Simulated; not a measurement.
# K4PbS3: from a guess to a relaxed structure, part 2 of 3

Where does this trial cell of K4PbS3 go when cell and atoms are let free?

DFT PBE, scalar-relativistic, plane waves, PAW.

## Step 3: Rough relaxation on the coarse mesh

Input file input.yaml:

```yaml
crystal:
  lattice:
    - [6.38264892, 0.0, 0.0]
    - [0.0, 6.38264892, 0.0]
    - [0.0, 0.0, 5.89449555]
  atoms:
    - { symbol: K, position: [0.26041217, 0.26041217, 0.0] }
    - { symbol: K, position: [0.73958783, 0.73958783, 0.0] }
    - { symbol: K, position: [0.73958783, 0.26041217, 0.0] }
    - { symbol: K, position: [0.26041217, 0.73958783, 0.0] }
    - { symbol: Pb, position: [0.0, 0.0, 0.5] }
    - { symbol: S, position: [0.0, 0.5, 0.5] }
    - { symbol: S, position: [0.5, 0.0, 0.5] }
    - { symbol: S, position: [0.0, 0.0, 0.0] }
basis:
  ecutwfc: 420
kpoints:
  mp_grid: { grid: [4, 4, 4] }
hamiltonian:
  xc: pbe
scf:
  occupations: { method: gaussian, width: 0.1 }
  lower_state_search: "off"
output:
  forces: true
  stress: true
  eigenvalues: true
relax:
  adjacent_minimum: "off"
  f_tol: 0.04
  max_steps: 70
  cell: { stress_tol: 0.4 }
```

Started as:

```bash
$ dft run input.yaml --threads 1 --pin off --max-ram 2560MiB --backend cpu --events-out ev --progress --plain --runs-dir out
```

What it wrote:

```text
Warning: RAYON_NUM_THREADS=1 ignored (pool sized by the plan → 1); use --threads N
Engine: dft, x86_64-unknown-linux-gnu
Pseudopotentials: kind: paw
Pseudopotential: K, paw, valence charge 9, recommended cutoff 420 eV (normal), K.paw
Pseudopotential: Pb, paw, valence charge 14, recommended cutoff 420 eV (normal), Pb.paw
Pseudopotential: S, paw, valence charge 6, recommended cutoff 420 eV (normal), S.paw
Functional definition: PBE
  parameter kappa = 0.804
  parameter beta = 0.06672455060314922
  exchange = pbe_x(kappa = kappa, mu = beta*pi^2/3)
  correlation = pbe_c(beta = beta)
Crystal: 8 atoms, lattice volume = 240.131 Å³
Basis set: ecut = 420 eV, 4671 PW (Γ), exchange–correlation on 90×90×80 points (8 copies of the dense FFT grid, shifted against one another)
Bands: 42, of which v1, the nominal top of the filled ones, is band 34 counted from 1 (33 counted from 0)
Symmetry: 16 space group operations
Space group: P4/mmm (ITA 123), of the structure as read, at distance tolerance 6.2e-5 Å
k-points: 18 of 64
Non-local potential: K, projectors of the file, l = 0: 3, l = 1: 2, l = 2: 2
Non-local potential: Pb, projectors of the file, l = 0: 2, l = 1: 2, l = 2: 2, l = 3: 2
Non-local potential: S, projectors of the file, l = 0: 2, l = 1: 2, l = 2: 2
PAW form: soft (Blöchl's): semilocal exchange-correlation on the pseudo side does not see the compensation charge
PAW one-centre angular grid: K, 110 points (default); XC on 64 Gauss nodes
PAW one-centre angular grid: Pb, 590 points (default); XC on 64 Gauss nodes
PAW one-centre angular grid: S, 110 points (default); XC on 64 Gauss nodes
Initial density: superposition of atomic densities (neutral atoms: chi_scale 0, normalization atom), corrected by the library's trained network
Initial wavefunctions: pseudopotential atomic-orbital guess
Functional: x = pbe(κ = 0.804, μ = 0.2195149727645171), c = pbe(β = 0.06672455060314922)
SCF iter   1: F=—  HF=-20764.133914 eV  |F-HF|=—  |Δ(HF+E_count)|=         —  Δρ=2.44e-3  dr2=4.80e-2  ethr=1.77e-3  ⟨swp⟩=10.4  Hψ=3803  notcnv=0
preconditioner: auto → Resta (q_TF=auto, 2.211 Å⁻¹)  ε∞=2.9  [insulator: Δε(μ)=0.805 eV  Ē_g=13.614 eV  σ=0.100 eV  W_gap=1.00  n_scr=40 (ndim 8)  ℏωp=18.6 eV  f_vac=0.085  D(μ)=0.00/eV (n_scr^D=0)  ε∞_Penn≈2.9]
SCF iter   2: F=—  HF=-20764.125089 eV  |F-HF|=—  |Δ(HF+E_count)|=   8.83e-3  Δρ=1.31e-3  dr2=1.22e-2  ethr=7.07e-5  ⟨swp⟩=2.5  Hψ=1239  notcnv=0
SCF iter   3: F=—  HF=-20764.122978 eV  |F-HF|=—  |Δ(HF+E_count)|=   2.11e-3  Δρ=5.83e-4  dr2=2.10e-3  ethr=1.79e-5  ⟨swp⟩=2.8  Hψ=1141  notcnv=0
SCF iter   4: F=—  HF=-20764.122833 eV  |F-HF|=—  |Δ(HF+E_count)|=   1.45e-4  Δρ=1.58e-4  dr2=9.59e-5  ethr=3.09e-6  ⟨swp⟩=2.0  Hψ=918  notcnv=0
SCF iter   5: F=—  HF=-20764.123294 eV  |F-HF|=—  |Δ(HF+E_count)|=   4.61e-4  Δρ=5.89e-5  dr2=1.37e-5  ethr=1.41e-7  ⟨swp⟩=2.1  Hψ=1125  notcnv=0  defer=3
SCF iter   6: F=—  HF=-20764.123314 eV  |F-HF|=—  |Δ(HF+E_count)|=   1.96e-5  Δρ=1.79e-5  dr2=1.34e-6  ethr=2.01e-8  ⟨swp⟩=2.0  Hψ=1160  notcnv=0  defer=3
SCF iter   7: F=-20764.123315 eV  HF=-20764.123315 eV  |F-HF|=1.69e-7  |Δ(HF+E_count)|=   9.85e-7  Δρ=4.48e-6  dr2=6.21e-8  ethr=1.47e-10  ⟨swp⟩=10.2  Hψ=4310  notcnv=0
SCF 1 converged in 7 iterations: F = -20764.123315 eV  dr2 = 6.21e-8
relax step   1: F+E_penalty+E_count = -20764.12331475 eV  Δ(F+E_penalty+E_count) = +0.000e0 eV  max|allowed force component| = 2.872e0 eV/Å  Δτ_max = 0.0000 Å  P = +8.340 GPa  Ω = 240.131 Å³  (7 SCF iters, dr2 threshold 1.00e-7 eV, accepted)
Crystal: 8 atoms, lattice volume = 249.735 Å³
Basis set: ecut = 420 eV, 4899 PW (Γ), exchange–correlation on 90×90×80 points (8 copies of the dense FFT grid, shifted against one another)
Initial density: handed on by an earlier stage of this run
Initial wavefunctions: those handed on with the density
iter 1 solved again at ethr=1.80e-3 eV; its pass at ethr=3.10e-3 eV (dr2=1.23e0 eV) is discarded
SCF iter   1: F=—  HF=-20767.440958 eV  |F-HF|=—  |Δ(HF+E_count)|=         —  Δρ=1.60e-2  dr2=1.24e0  ethr=1.80e-3  ⟨swp⟩=1.0  Hψ=4652  notcnv=0
preconditioner: auto → Resta (q_TF=auto, 2.196 Å⁻¹)  ε∞=2.8  [insulator: Δε(μ)=0.536 eV  Ē_g=13.595 eV  σ=0.100 eV  W_gap=1.00  n_scr=46 (ndim 8)  ℏωp=18.2 eV  f_vac=0.069  D(μ)=0.00/eV (n_scr^D=0)  ε∞_Penn≈2.8]
SCF iter   2: F=—  HF=-20767.116400 eV  |F-HF|=—  |Δ(HF+E_count)|=   3.25e-1  Δρ=4.16e-3  dr2=4.16e-2  ethr=1.80e-3  ⟨swp⟩=3.2  Hψ=1394  notcnv=0
SCF iter   3: F=—  HF=-20767.110570 eV  |F-HF|=—  |Δ(HF+E_count)|=   5.83e-3  Δρ=1.71e-3  dr2=4.77e-3  ethr=6.11e-5  ⟨swp⟩=2.1  Hψ=1211  notcnv=0  defer=2
SCF iter   4: F=—  HF=-20767.111663 eV  |F-HF|=—  |Δ(HF+E_count)|=   1.09e-3  Δρ=4.76e-4  dr2=7.30e-4  ethr=7.01e-6  ⟨swp⟩=2.7  Hψ=1302  notcnv=0  defer=2
SCF iter   5: F=—  HF=-20767.112689 eV  |F-HF|=—  |Δ(HF+E_count)|=   1.03e-3  Δρ=1.30e-4  dr2=9.21e-5  ethr=1.07e-6  ⟨swp⟩=2.0  Hψ=931  notcnv=0  defer=2
SCF iter   6: F=—  HF=-20767.112786 eV  |F-HF|=—  |Δ(HF+E_count)|=   9.67e-5  Δρ=4.57e-5  dr2=1.72e-5  ethr=1.35e-7  ⟨swp⟩=2.2  Hψ=1024  notcnv=0  defer=2
SCF iter   7: F=—  HF=-20767.112803 eV  |F-HF|=—  |Δ(HF+E_count)|=   1.70e-5  Δρ=1.32e-5  dr2=9.74e-7  ethr=2.53e-8  ⟨swp⟩=2.0  Hψ=1168  notcnv=0  defer=3
SCF iter   8: F=-20767.112804 eV  HF=-20767.112804 eV  |F-HF|=8.37e-8  |Δ(HF+E_count)|=   1.14e-6  Δρ=4.98e-6  dr2=9.81e-8  ethr=1.18e-9  ⟨swp⟩=11.5  Hψ=3389  notcnv=0
the search or the solves at the SCF's close seem to have found levels that the self-consistency loop had missed (the run counts 1). By its estimate they hold under 1e-12 electrons; where the run keeps them, the occupations were computed again with them
SCF 2 converged in 8 iterations: F = -20767.112804 eV  dr2 = 9.81e-8
relax step   2: F+E_penalty+E_count = -20767.11280433 eV  Δ(F+E_penalty+E_count) = -2.989e0 eV  max|allowed force component| = 4.047e-2 eV/Å  Δτ_max = 0.1953 Å  P = +2.126 GPa  Ω = 249.735 Å³  energy of the carried Pulay correction = -3.064e-4 eV  (8 SCF iters, dr2 threshold 8.00e-7 eV, accepted)
Crystal: 8 atoms, lattice volume = 256.450 Å³
Basis set: ecut = 420 eV, 5061 PW (Γ), exchange–correlation on 90×90×80 points (8 copies of the dense FFT grid, shifted against one another)
iter 1 solved again at ethr=1.26e-4 eV; its pass at ethr=3.10e-3 eV (dr2=8.54e-2 eV) is discarded
SCF iter   1: F=—  HF=-20767.860769 eV  |F-HF|=—  |Δ(HF+E_count)|=         —  Δρ=4.18e-3  dr2=8.61e-2  ethr=1.26e-4  ⟨swp⟩=1.2  Hψ=4581  notcnv=0
preconditioner: auto → Resta (q_TF=auto, 2.187 Å⁻¹)  ε∞=2.7  [insulator: Δε(μ)=0.196 eV  Ē_g=13.724 eV  σ=0.100 eV  W_gap=0.82  n_scr=46 (ndim 8)  ℏωp=18.0 eV  f_vac=0.077  D(μ)=0.21/eV (n_scr^D=0)  ε∞_Penn≈2.7]
SCF iter   2: F=—  HF=-20767.838287 eV  |F-HF|=—  |Δ(HF+E_count)|=   2.25e-2  Δρ=1.86e-3  dr2=1.59e-2  ethr=1.26e-4  ⟨swp⟩=2.0  Hψ=1146  notcnv=0
SCF iter   3: F=—  HF=-20767.835399 eV  |F-HF|=—  |Δ(HF+E_count)|=   2.89e-3  Δρ=6.29e-4  dr2=2.32e-3  ethr=2.34e-5  ⟨swp⟩=2.5  Hψ=1192  notcnv=0
SCF iter   4: F=—  HF=-20767.835341 eV  |F-HF|=—  |Δ(HF+E_count)|=   5.77e-5  Δρ=2.49e-4  dr2=3.18e-4  ethr=3.41e-6  ⟨swp⟩=2.1  Hψ=911  notcnv=0
SCF iter   5: F=—  HF=-20767.836146 eV  |F-HF|=—  |Δ(HF+E_count)|=   8.05e-4  Δρ=8.17e-5  dr2=2.68e-5  ethr=4.68e-7  ⟨swp⟩=2.0  Hψ=1201  notcnv=0
SCF iter   6: F=—  HF=-20767.836172 eV  |F-HF|=—  |Δ(HF+E_count)|=   2.57e-5  Δρ=2.13e-5  dr2=2.19e-6  ethr=3.94e-8  ⟨swp⟩=2.0  Hψ=1204  notcnv=0
SCF iter   7: F=-20767.836173 eV  HF=-20767.836173 eV  |F-HF|=3.32e-7  |Δ(HF+E_count)|=   1.05e-6  Δρ=7.73e-6  dr2=3.36e-7  ethr=1.18e-9  ⟨swp⟩=10.3  Hψ=3394  notcnv=0
SCF 3 converged in 7 iterations: F = -20767.836173 eV  dr2 = 3.36e-7
relax step   3: F+E_penalty+E_count = -20767.83617315 eV  Δ(F+E_penalty+E_count) = -7.234e-1 eV  max|allowed force component| = 2.439e-2 eV/Å  Δτ_max = 0.0273 Å  P = +1.619 GPa  Ω = 256.450 Å³  energy of the carried Pulay correction = -5.136e-4 eV  (7 SCF iters, dr2 threshold 8.00e-7 eV, accepted)
Crystal: 8 atoms, lattice volume = 267.124 Å³
Basis set: ecut = 420 eV, 5181 PW (Γ), exchange–correlation on 90×90×80 points (8 copies of the dense FFT grid, shifted against one another)
iter 1 solved again at ethr=2.38e-4 eV; its pass at ethr=3.10e-3 eV (dr2=1.62e-1 eV) is discarded
SCF iter   1: F=—  HF=-20768.106388 eV  |F-HF|=—  |Δ(HF+E_count)|=         —  Δρ=5.02e-3  dr2=1.62e-1  ethr=2.38e-4  ⟨swp⟩=1.1  Hψ=4429  notcnv=0
preconditioner: auto → LDOS  [metal: Δε(μ)=0.037 eV  Ē_g=13.663 eV  σ=0.100 eV  W_gap=0.20  n_scr=46 (ndim 8)  ℏωp=17.6 eV  f_vac=0.085  D(μ)=2.61/eV (n_scr^D=10)  β→1.0]
SCF iter   2: F=—  HF=-20768.097999 eV  |F-HF|=—  |Δ(HF+E_count)|=   8.39e-3  Δρ=4.60e-3  dr2=9.28e-2  ethr=2.38e-4  ⟨swp⟩=3.1  Hψ=1397  notcnv=0
SCF iter   3: F=—  HF=-20768.072938 eV  |F-HF|=—  |Δ(HF+E_count)|=   2.51e-2  Δρ=1.74e-3  dr2=1.47e-2  ethr=1.36e-4  ⟨swp⟩=2.1  Hψ=1391  notcnv=0  defer=21
SCF iter   4: F=—  HF=-20768.069977 eV  |F-HF|=—  |Δ(HF+E_count)|=   2.96e-3  Δρ=8.56e-4  dr2=3.98e-3  ethr=2.16e-5  ⟨swp⟩=2.3  Hψ=973  notcnv=0  defer=22
SCF iter   5: F=—  HF=-20768.069230 eV  |F-HF|=—  |Δ(HF+E_count)|=   7.47e-4  Δρ=2.54e-4  dr2=3.46e-4  ethr=5.85e-6  ⟨swp⟩=2.3  Hψ=868  notcnv=0  defer=22
SCF iter   6: F=—  HF=-20768.069430 eV  |F-HF|=—  |Δ(HF+E_count)|=   2.00e-4  Δρ=8.06e-5  dr2=2.24e-5  ethr=5.09e-7  ⟨swp⟩=2.1  Hψ=1232  notcnv=0  defer=22
SCF iter   7: F=—  HF=-20768.069436 eV  |F-HF|=—  |Δ(HF+E_count)|=   6.27e-6  Δρ=3.08e-5  dr2=2.54e-6  ethr=3.29e-8  ⟨swp⟩=2.7  Hψ=1338  notcnv=0  defer=22
SCF iter   8: F=-20768.069438 eV  HF=-20768.069438 eV  |F-HF|=1.17e-7  |Δ(HF+E_count)|=   2.24e-6  Δρ=8.08e-6  dr2=2.43e-7  ethr=1.18e-9  ⟨swp⟩=12.2  Hψ=3729  notcnv=0
SCF 4 converged in 8 iterations: F = -20768.069438 eV  dr2 = 2.43e-7
relax step   4: F+E_penalty+E_count = -20768.06943814 eV  Δ(F+E_penalty+E_count) = -2.333e-1 eV  max|allowed force component| = 1.038e-2 eV/Å  Δτ_max = 0.0283 Å  P = +0.935 GPa  Ω = 267.124 Å³  energy of the carried Pulay correction = -8.317e-4 eV  (8 SCF iters, dr2 threshold 8.00e-7 eV, accepted)
Crystal: 8 atoms, lattice volume = 282.730 Å³
Basis set: ecut = 420 eV, 5553 PW (Γ), exchange–correlation on 90×90×80 points (8 copies of the dense FFT grid, shifted against one another)
iter 1 solved again at ethr=7.13e-5 eV; its pass at ethr=3.10e-3 eV (dr2=4.85e-2 eV) is discarded
SCF iter   1: F=—  HF=-20768.142214 eV  |F-HF|=—  |Δ(HF+E_count)|=         —  Δρ=2.74e-3  dr2=5.03e-2  ethr=7.13e-5  ⟨swp⟩=1.8  Hψ=4268  notcnv=0
preconditioner: auto → LDOS  [metal: Δε(μ)=0.055 eV  Ē_g=13.581 eV  σ=0.100 eV  W_gap=0.29  n_scr=46 (ndim 8)  ℏωp=17.1 eV  f_vac=0.098  D(μ)=2.03/eV (n_scr^D=4)  β→1.0]
SCF iter   2: F=—  HF=-20768.149568 eV  |F-HF|=—  |Δ(HF+E_count)|=   7.35e-3  Δρ=3.74e-3  dr2=7.22e-2  ethr=7.13e-5  ⟨swp⟩=3.4  Hψ=1417  notcnv=0
SCF iter   3: F=—  HF=-20768.126268 eV  |F-HF|=—  |Δ(HF+E_count)|=   2.33e-2  Δρ=4.76e-4  dr2=9.49e-4  ethr=7.13e-5  ⟨swp⟩=2.0  Hψ=1200  notcnv=0
SCF iter   4: F=—  HF=-20768.126221 eV  |F-HF|=—  |Δ(HF+E_count)|=   4.64e-5  Δρ=2.33e-4  dr2=3.16e-4  ethr=1.40e-6  ⟨swp⟩=2.0  Hψ=1200  notcnv=0
SCF iter   5: F=—  HF=-20768.126539 eV  |F-HF|=—  |Δ(HF+E_count)|=   3.18e-4  Δρ=8.43e-5  dr2=3.56e-5  ethr=4.65e-7  ⟨swp⟩=2.2  Hψ=1023  notcnv=0
SCF iter   6: F=—  HF=-20768.126539 eV  |F-HF|=—  |Δ(HF+E_count)|=   5.91e-7  Δρ=2.02e-5  dr2=1.36e-6  ethr=5.24e-8  ⟨swp⟩=2.7  Hψ=1252  notcnv=0
SCF iter   7: F=-20768.126539 eV  HF=-20768.126539 eV  |F-HF|=3.03e-8  |Δ(HF+E_count)|=   4.63e-7  Δρ=4.99e-6  dr2=8.53e-8  ethr=1.18e-9  ⟨swp⟩=9.3  Hψ=3584  notcnv=0
SCF 5 converged in 7 iterations: F = -20768.126539 eV  dr2 = 8.53e-8
relax step   5: F+E_penalty+E_count = -20768.12653912 eV  Δ(F+E_penalty+E_count) = -5.710e-2 eV  max|allowed force component| = 7.652e-3 eV/Å  Δτ_max = 0.0285 Å  P = +0.051 GPa  Ω = 282.730 Å³  energy of the carried Pulay correction = -1.274e-3 eV  (7 SCF iters, dr2 threshold 8.00e-7 eV, accepted)
Basis set: ecut = 420 eV, 5553 PW (Γ), exchange–correlation on 100×100×72 points (8 copies of the dense FFT grid, shifted against one another)
Initial wavefunctions: pseudopotential atomic-orbital guess (no wavefunctions were taken with the density)
iter 1 solved again at ethr=2.75e-7 eV; its pass at ethr=3.10e-3 eV (dr2=1.87e-4 eV) is discarded
SCF iter   1: F=—  HF=-20768.138889 eV  |F-HF|=—  |Δ(HF+E_count)|=         —  Δρ=2.35e-4  dr2=2.43e-5  ethr=2.75e-7  ⟨swp⟩=3.6  Hψ=5752  notcnv=0
preconditioner: auto → LDOS  [metal: Δε(μ)=0.052 eV  Ē_g=13.518 eV  σ=0.100 eV  W_gap=0.28  n_scr=46 (ndim 8)  ℏωp=17.1 eV  f_vac=0.095  D(μ)=2.03/eV (n_scr^D=4)  β→1.0]
SCF iter   2: F=—  HF=-20768.139030 eV  |F-HF|=—  |Δ(HF+E_count)|=   1.41e-4  Δρ=4.23e-5  dr2=3.71e-6  ethr=3.58e-8  ⟨swp⟩=2.0  Hψ=1369  notcnv=0
SCF iter   3: F=—  HF=-20768.138762 eV  |F-HF|=—  |Δ(HF+E_count)|=   2.68e-4  Δρ=1.26e-5  dr2=4.15e-7  ethr=5.46e-9  ⟨swp⟩=2.0  Hψ=1289  notcnv=0
SCF iter   4: F=—  HF=-20768.138762 eV  |F-HF|=—  |Δ(HF+E_count)|=   1.14e-7  Δρ=3.15e-6  dr2=4.08e-8  ethr=6.10e-10  ⟨swp⟩=2.0  Hψ=1296  notcnv=0
SCF iter   5: F=—  HF=-20768.138762 eV  |F-HF|=—  |Δ(HF+E_count)|=   7.45e-9  Δρ=1.47e-6  dr2=1.21e-8  ethr=7.53e-12  ⟨swp⟩=9.1  Hψ=3625  notcnv=0
SCF iter   6: F=-20768.138762 eV  HF=-20768.138762 eV  |F-HF|=1.22e-9  |Δ(HF+E_count)|=   2.52e-9  Δρ=6.57e-7  dr2=1.76e-9  ethr=7.53e-12  ⟨swp⟩=4.7  Hψ=2271  notcnv=0
SCF 6 converged in 6 iterations: F = -20768.138762 eV  dr2 = 1.76e-9
relax step   6: F+E_penalty+E_count = -20768.13876176 eV  Δ(F+E_penalty+E_count) = -1.222e-2 eV  max|allowed force component| = 6.941e-3 eV/Å  Δτ_max = 0.0000 Å  P = +0.134 GPa  Ω = 282.730 Å³  stress off target by 3.27e-1 GPa  SCF on the basis re-selected at this cell (its energy is not comparable with the rows above)  (6 SCF iters)
basis re-selected at this cell: Δ(F+E_penalty+E_count) = -1.222e-2 eV, ΔP = +0.083 GPa vs the last step (what re-selecting the basis moved, of the pressure what is left beyond the Pulay correction that the steps carried, after the strain that the cell walked since its last selection, with what the two solves' SCF thresholds leave and, on support functions, any second-order correction that the steps lacked; it is no measure of the basis error at this ecutwfc). The dense FFT grid was sized anew with the basis: this SCF ran on 50×50×36 points, the steps before it on 45×45×40, so part of this shift can come from that change (see relax.cell in the input reference). This SCF's stress stands 3.27e-1 GPa from its target on what of the cell is left free (relax.cell.stress_tol is 4.00e-1 GPa) and its largest allowed force component is 6.94e-3 eV/Å (relax.f_tol is 4.00e-2 eV/Å): within both
SCF converged after 6 iterations
Free energy (F): -20768.138762 eV
Harris-Foulkes:  -20768.138762 eV  (|F-HF|=1.22e-9)
Internal energy: -20768.128625 eV  (E = F + TS)
E sigma→0 (E₀):  -20768.133693 eV
Entropy (-TS):   -0.010137 eV (-1.267 meV/atom)
Fermi energy:    4.339347 eV
--- Per-component energies (eV) ---
  E_band       = -609.170662
  E_kinetic    = 1621.541272
  E_local      = -4716.129617  (includes V_loc(G=0)·N_el)
  E_nonlocal   = 486.258305
  E_hartree    = 1757.488333
  E_xc         = -1052.593507
  E_vxc        = -1053.717635  (∫ρ·V_xc dr)
  E_paw        = -15332.045912  (= ΣΔE_a)
  E_vpaw       = -462.098793  (= ΣTr[D̂ρ^β])
  E_aug_tail   = 0.000040  (compensation charges beyond the density's cutoff)
  E_ewald      = -3532.647537
  E_smearing   = -0.010137  (= −TS)
  E_closure    = -0.000000  (closes the sum)
  Σ components = -20768.138762   (vs F -20768.138762, Δ=0.00e0)
--- Forces (eV/Å), atoms counted from 1 ---
  atom   1  K      0.00694111     0.00694111     0.00000000
  atom   2  K     -0.00694111    -0.00694111     0.00000000
  atom   3  K     -0.00694111     0.00694111     0.00000000
  atom   4  K      0.00694111    -0.00694111     0.00000000
  atom   5  Pb     0.00000000    -0.00000000     0.00000000
  atom   6  S     -0.00000000     0.00000000     0.00000000
  atom   7  S      0.00000000     0.00000000     0.00000000
  atom   8  S      0.00000000     0.00000000     0.00000000
  max |Σ_I F_I| component: 1.54e-29 eV/Å
--- Stress (GPa, compression-positive) ---
        0.327164       0.000000       0.000000
        0.000000       0.327164       0.000000
        0.000000       0.000000      -0.252433
  P = ⅓ Tr σ = 0.1340 GPa (1.340 kbar)
--- Band table (eV; the first three rows and the last of 18) ---
  k-point 0: bands = ["-27.1278", "-27.0755", "-27.0755", "-27.0257", "-13.2176", "-13.0972", "-13.0740", "-13.0374", "-13.0374", "-11.1828", "-10.8648", "-10.8648", "-10.8418", "-10.5468", "-10.4779", "-10.4779", "-10.4461", "-10.4262", "-10.4262", "-10.4221", "-10.3202", "-8.1907", "-6.5260", "-6.4394", "-2.8558", "-0.5289", "0.9268", "0.9268", "2.6911", "2.6911", "2.9903", "3.1629", "3.1629", "3.1771", "4.7255", "6.7306", "6.9183", "6.9183", "7.5816", "8.1386", "8.1661", "8.4281"]
  k-point 1: bands = ["-27.1276", "-27.0754", "-27.0754", "-27.0256", "-13.1652", "-13.0973", "-13.0739", "-13.0397", "-13.0397", "-11.1921", "-10.8621", "-10.8621", "-10.8369", "-10.5615", "-10.4847", "-10.4847", "-10.4463", "-10.4254", "-10.4254", "-10.4253", "-10.3200", "-8.1307", "-6.5254", "-6.4508", "-4.0356", "1.1772", "1.1772", "1.5199", "2.5419", "2.5419", "2.7221", "2.9057", "3.1025", "3.1025", "5.2043", "6.3677", "6.3677", "7.1917", "7.4931", "7.8202", "8.2734", "8.2734"]
  k-point 2: bands = ["-27.1275", "-27.0753", "-27.0753", "-27.0255", "-13.1107", "-13.0975", "-13.0737", "-13.0420", "-13.0420", "-11.2025", "-10.8593", "-10.8593", "-10.8321", "-10.5760", "-10.4914", "-10.4914", "-10.4465", "-10.4285", "-10.4246", "-10.4246", "-10.3197", "-8.0574", "-6.5408", "-6.4622", "-4.7177", "1.6242", "1.6242", "2.1364", "2.1364", "2.3011", "2.8278", "3.0911", "3.0911", "4.1404", "5.8855", "6.0397", "6.0397", "6.3064", "6.7163", "7.9419", "7.9419", "8.0484"]
  k-point 17: bands = ["-27.1153", "-27.0757", "-27.0757", "-27.0374", "-13.1105", "-13.0976", "-13.0731", "-13.0419", "-13.0419", "-10.8913", "-10.8274", "-10.7914", "-10.7914", "-10.7354", "-10.5330", "-10.5119", "-10.5119", "-10.4982", "-10.4982", "-10.4586", "-10.4001", "-7.9797", "-6.4741", "-6.4741", "-4.8763", "1.5584", "1.5584", "2.7607", "2.7875", "2.7875", "2.9945", "3.1016", "3.2315", "4.3358", "4.3358", "4.4041", "5.5746", "6.4027", "7.2786", "8.4391", "8.6671", "8.6671"]
--- Relaxed structure (5 steps of the walk, 5 accepted, 1 SCFs on fresh bases) ---
  F+E_penalty+E_count = -20768.13876176 eV   max|allowed force component| = 6.941e-3 eV/Å   (the final SCF, on the basis selected at the relaxed cell)
  cell:  # Å, volume = 282.7302 Å³
    - [7.320471092872993, -4.746460067699116e-33, 0.0]
    - [0.0, 7.320471092872993, 0.0]
    - [0.0, 0.0, 5.275869854282678]
  atoms:
    - { symbol: K, position: [0.2727259955553107, 0.2727259955553107, 0.0] }
    - { symbol: K, position: [0.7272740044446894, 0.7272740044446894, 0.0] }
    - { symbol: K, position: [0.7272740044446894, 0.2727259955553107, 0.0] }
    - { symbol: K, position: [0.2727259955553107, 0.7272740044446894, 0.0] }
    - { symbol: Pb, position: [1.1550963973279984e-18, 6.115216221148219e-19, 0.5000000000000001] }
    - { symbol: S, position: [1.155096397327998e-18, 0.5000000000000001, 0.5000000000000001] }
    - { symbol: S, position: [0.5000000000000001, 6.115216221148217e-19, 0.5000000000000001] }
    - { symbol: S, position: [1.1550963973279968e-18, 6.115216221148223e-19, 0.0] }
```

Run time: 57 s. Hardware: 1 thread of Intel Xeon Platinum 8488C (Sapphire Rapids), shared host; peak memory 0.59 GiB.

The steps of the relaxation:

| step | energy from step 1 (eV/cell) | largest force component (eV/Å) | pressure (GPa) | volume (Å³) |
| --- | --- | --- | --- | --- |
| 1 | 0.0000 | 2.8721 | 8.34 | 240.13 |
| 2 | -2.9895 | 0.0405 | 2.13 | 249.73 |
| 3 | -3.7129 | 0.0244 | 1.62 | 256.45 |
| 4 | -3.9461 | 0.0104 | 0.93 | 267.12 |
| 5 | -4.0032 | 0.0077 | 0.05 | 282.73 |
| 6 | -4.0154 | 0.0069 | 0.13 | 282.73 |

Step 1 is the start. Step 6 repeats the geometry before it on a plane-wave basis chosen anew for that cell, so its energy need not be comparable with the rows above.

|  | before | after | change |
| --- | --- | --- | --- |
| a (Å) | 6.383 | 7.320 | +14.7 % |
| b (Å) | 6.383 | 7.320 | +14.7 % |
| c (Å) | 5.894 | 5.276 | -10.5 % |
| volume (Å³/atom) | 30.02 | 35.34 | +17.7 % |
| shortest distance (Å) | 2.351 | 2.638 | +12.2 % |
| space group (0.01 Å) | P4/mmm | P4/mmm | same |

The run keeps the 16 symmetry operations of the start, so it could not have lowered the symmetry.

[end of part 2 of 3]
